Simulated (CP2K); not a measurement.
**AlSiPH3F (SMILES [F][Al]1[SiH2][PH]1): GFN1-xTB**

Aim: the energy difference between two shapes of AlSiPH3F at GFN1-xTB, from 2 runs. 

The results are computed with CP2K 2026.2.

## (1) The structure to begin with

AlSiPH3F has 7 atoms, charge 0, and is taken as a singlet. As SMILES, `[F][Al]1[SiH2][PH]1`. The shape comes from GFN2-xTB, which is rough for such elements, and wasn't checked as a minimum.

Bond lengths: F1–Al2 1.658 Å, Al2–Si3 2.406 Å, Al2–P4 2.298 Å, Si3–H5 1.481 Å, Si3–H6 1.480 Å, P4–H7 1.401 Å. Angles: F1–Al2–Si3 146.9°, F1–Al2–P4 148.7°, Si3–Al2–P4 64.3°, Al2–Si3–H5 131.9°, Al2–Si3–H6 122.4°, Al2–P4–H7 86.0°, H5–Si3–H6 103.6°. A long bond or contact: Si3–P4 2.506 Å.

## (2) Energy and gradient at GFN1-xTB

Input file molecule.xyz:

```xyz
7

F     -0.539550    -2.985460     0.619760
Al    -0.441230    -1.376430     0.233950
Si     0.610870     0.742410     0.674910
P     -1.151970     0.378080    -1.068880
H      1.679350     1.482640    -0.034210
H     -0.007270     1.769560     1.542000
H     -0.150190    -0.010800    -1.967520
```

Input file calc.inp:

```
&GLOBAL
 PROJECT calc
 RUN_TYPE ENERGY_FORCE
 PRINT_LEVEL MEDIUM
&END GLOBAL

&FORCE_EVAL
 METHOD Quickstep
 &DFT
  &QS
   METHOD XTB
   EPS_DEFAULT 1.0E-10
   &XTB
    GFN_TYPE TBLITE
    &TBLITE
     METHOD GFN1
    &END TBLITE
    CHECK_ATOMIC_CHARGES F
   &END XTB
  &END QS
  &POISSON
   PERIODIC NONE
   POISSON_SOLVER ANALYTIC
  &END POISSON
  &SCF
   SCF_GUESS ATOMIC
   EPS_SCF 1.0E-06
   MAX_SCF 150
   ADDED_MOS 4
   &DIAGONALIZATION
    ALGORITHM STANDARD
   &END DIAGONALIZATION
   &MIXING
    METHOD DIRECT_P_MIXING
    ALPHA 0.4
   &END MIXING
   &SMEAR ON
    METHOD FERMI_DIRAC
    ELECTRONIC_TEMPERATURE [K] 300
   &END SMEAR
  &END SCF
  &PRINT
   &MOMENTS
    PERIODIC F
    REFERENCE COM
    MAX_MOMENT 1
   &END MOMENTS
   &MO ON
    ENERGIES T
    OCCUPATION_NUMBERS T
    NDIGITS 6
    &EACH
     QS_SCF 0
    &END EACH
    ADD_LAST NUMERIC
   &END MO
   &HIRSHFELD OFF
   &END HIRSHFELD
  &END PRINT
 &END DFT
 &SUBSYS
  &CELL
   ABC 14.8 16.8 15.5
   PERIODIC NONE
  &END CELL
  &TOPOLOGY
   COORD_FILE_NAME molecule.xyz
   COORD_FILE_FORMAT XYZ
   &CENTER_COORDINATES
   &END CENTER_COORDINATES
  &END TOPOLOGY
 &END SUBSYS
 &PRINT
  &FORCES ON
  &END FORCES
 &END PRINT
&END FORCE_EVAL
```

Launch:

```
OMP_NUM_THREADS=1 cp2k.psmp -i calc.inp -o calc.out
```

Output, shortened:

```text
CP2K| version string:                                       CP2K version 2026.2
[...]
 GLOBAL| Method name                                                        CP2K
[...]
 GLOBAL| Run type                                                   ENERGY_FORCE
[...]
                             - Atoms:                                          7
[...]
                             - Spherical basis functions:                     37
[...]
 Number of electrons:                                                         22
[...]
  *** SCF run converged in    12 steps ***
[...]
  Fermi energy:                                                -0.32583958035256
[...]
 TB_DIPOLE| Moment [Debye]          0.30944457       1.73207940      -0.75885179
 TB_DIPOLE| Derivative [a.u.]       0.00000000       0.00000000       0.00000000
[...]
 ENERGY| Total FORCE_EVAL ( QS ) energy [hartree]            -12.550933339997073
 FORCES| Atomic forces [hartree/bohr]
 FORCES|   Atom     x               y               z               |f|
 FORCES|      1 -2.22416866E-04 -1.61333297E-03  2.06748465E-04   1.64166301E-03
 FORCES|      2  8.82097262E-04  8.86885177E-03 -1.52110265E-03   9.04148110E-03
 FORCES|      3 -6.09724865E-03 -1.04363203E-02 -6.44216963E-03   1.36965241E-02
 FORCES|      4 -5.56996169E-04  2.74777249E-04  1.09111982E-02   1.09288606E-02
 FORCES|      5 -7.10394262E-04  3.37693050E-03  2.41533878E-03   4.21214684E-03
 FORCES|      6  1.54680687E-03  2.33381753E-03 -9.66650684E-04   2.96204816E-03
 FORCES|      7  5.15815182E-03 -2.80472382E-03 -4.60336248E-03   7.46082784E-03
 FORCES| Sum     3.20923843E-17  1.07986536E-16  2.34187669E-17
 FORCES| Total atomic force                                       1.15062817E-16
[...]
```

Wall time 0.49 s (1 thread of Arm Neoverse N1, shared host); peak memory 0.14 GiB.

## (3) The distorted shape, same level

Input file molecule.xyz:

```xyz
7

F     -0.552068    -2.971287     0.616813
Al    -0.454746    -1.366681     0.281480
Si     0.607409     0.756389     0.635495
P     -1.130027     0.365895    -1.110725
H      1.685348     1.510456    -0.042985
H     -0.020836     1.759535     1.559509
H     -0.154374     0.023550    -1.972378
```

Input file job.inp:

```
&GLOBAL
   PROJECT_NAME job
   RUN_TYPE ENERGY_FORCE
   PRINT_LEVEL MEDIUM
&END GLOBAL

&FORCE_EVAL
   METHOD Quickstep
   &DFT
      &QS
         METHOD XTB
         EPS_DEFAULT 1.0E-10
         &XTB
            GFN_TYPE TBLITE
            &TBLITE
               METHOD GFN1
            &END TBLITE
            CHECK_ATOMIC_CHARGES F
         &END XTB
      &END QS
      &POISSON
         PERIODIC NONE
         POISSON_SOLVER ANALYTIC
      &END POISSON
      &SCF
         SCF_GUESS ATOMIC
         EPS_SCF 1.0E-06
         MAX_SCF 150
         ADDED_MOS 4
         &DIAGONALIZATION
            ALGORITHM STANDARD
         &END DIAGONALIZATION
         &MIXING
            METHOD DIRECT_P_MIXING
            ALPHA 0.4
         &END MIXING
         &SMEAR ON
            METHOD FERMI_DIRAC
            ELECTRONIC_TEMPERATURE [K] 300
         &END SMEAR
      &END SCF
      &PRINT
         &MOMENTS
            PERIODIC F
            REFERENCE COM
            MAX_MOMENT 1
         &END MOMENTS
         &MO ON
            ENERGIES T
            OCCUPATION_NUMBERS T
            NDIGITS 6
            &EACH
               QS_SCF 0
            &END EACH
            ADD_LAST NUMERIC
         &END MO
         &HIRSHFELD OFF
         &END HIRSHFELD
      &END PRINT
   &END DFT
   &SUBSYS
      # box in angstrom
      &CELL
         ABC 14.8 16.7 15.5
         PERIODIC NONE
      &END CELL
      &TOPOLOGY
         COORD_FILE_NAME molecule.xyz
         COORD_FILE_FORMAT XYZ
         &CENTER_COORDINATES
         &END CENTER_COORDINATES
      &END TOPOLOGY
   &END SUBSYS
   # extra output
   &PRINT
      &FORCES ON
      &END FORCES
   &END PRINT
&END FORCE_EVAL
```

Launch:

```
OMP_NUM_THREADS=1 cp2k.psmp job.inp > job.out
```

Output, shortened:

```text
CP2K| version string:                                       CP2K version 2026.2
[...]
 GLOBAL| Method name                                                        CP2K
[...]
 GLOBAL| Run type                                                   ENERGY_FORCE
[...]
                             - Atoms:                                          7
[...]
                             - Spherical basis functions:                     37
[...]
 Number of electrons:                                                         22
[...]
  *** SCF run converged in    14 steps ***
[...]
  Fermi energy:                                                -0.32453891822737
[...]
 TB_DIPOLE| Moment [Debye]          0.40159196       1.70684175      -0.68565696
 TB_DIPOLE| Derivative [a.u.]       0.00000000       0.00000000       0.00000000
[...]
 ENERGY| Total FORCE_EVAL ( QS ) energy [hartree]            -12.548448674715846
 FORCES| Atomic forces [hartree/bohr]
 FORCES|   Atom     x               y               z               |f|
 FORCES|      1 -8.12944787E-04 -7.50854581E-03  1.71255063E-03   7.74415709E-03
 FORCES|      2  2.50064971E-03  1.53660902E-02 -6.15860474E-03   1.67421143E-02
 FORCES|      3 -9.87484112E-03 -6.39635951E-03 -2.81586841E-03   1.20977278E-02
 FORCES|      4 -1.54831315E-02  6.70972806E-03  2.78700048E-02   3.25804386E-02
 FORCES|      5 -7.84710151E-04  2.80018360E-03  2.96718462E-03   4.15463389E-03
 FORCES|      6  3.87767948E-03 -8.79130961E-04 -5.03024087E-03   6.41191021E-03
 FORCES|      7  2.05772984E-02 -1.00919656E-02 -1.85450260E-02   2.94820449E-02
 FORCES| Sum     1.14491749E-16 -2.94902991E-17 -2.42861287E-17
 FORCES| Total atomic force                                       1.20697367E-16
[...]
```

Wall time 0.51 s (1 thread of Arm Neoverse N1, shared host); peak memory 0.14 GiB.

## (4) What came out

At GFN1-xTB:

| quantity | value |
| --- | --- |
| first shape: total energy | -12.55093 Eh |
| first shape: dipole moment (from atomic charges alone) | 1.92 D |
| first shape: HOMO energy | -9.85 eV |
| first shape: LUMO energy | -7.97 eV |
| first shape: HOMO–LUMO gap | 1.87 eV |
| first shape: largest force on an atom | 0.704 eV/Å |
| distorted shape: total energy | -12.54845 Eh |
| distorted shape: dipole moment (from atomic charges alone) | 1.88 D |
| distorted shape: HOMO energy | -9.77 eV |
| distorted shape: LUMO energy | -7.94 eV |
| distorted shape: HOMO–LUMO gap | 1.83 eV |
| distorted shape: largest force on an atom | 1.675 eV/Å |
| energy change with the atoms displaced | 0.068 eV |

With the atoms displaced the energy rises by 0.07 eV (1.6 kcal/mol). The first shape isn't relaxed at this level, so the change isn't measured from a minimum. The largest force (first shape) is 0.70 eV/Å: the shape isn't a stationary point for this species at this level. The dipole (first shape) comes from point charges on the atoms alone, without atomic dipoles, so it is partial. The dipole (distorted shape) comes from point charges on the atoms alone, without atomic dipoles, so it is partial.
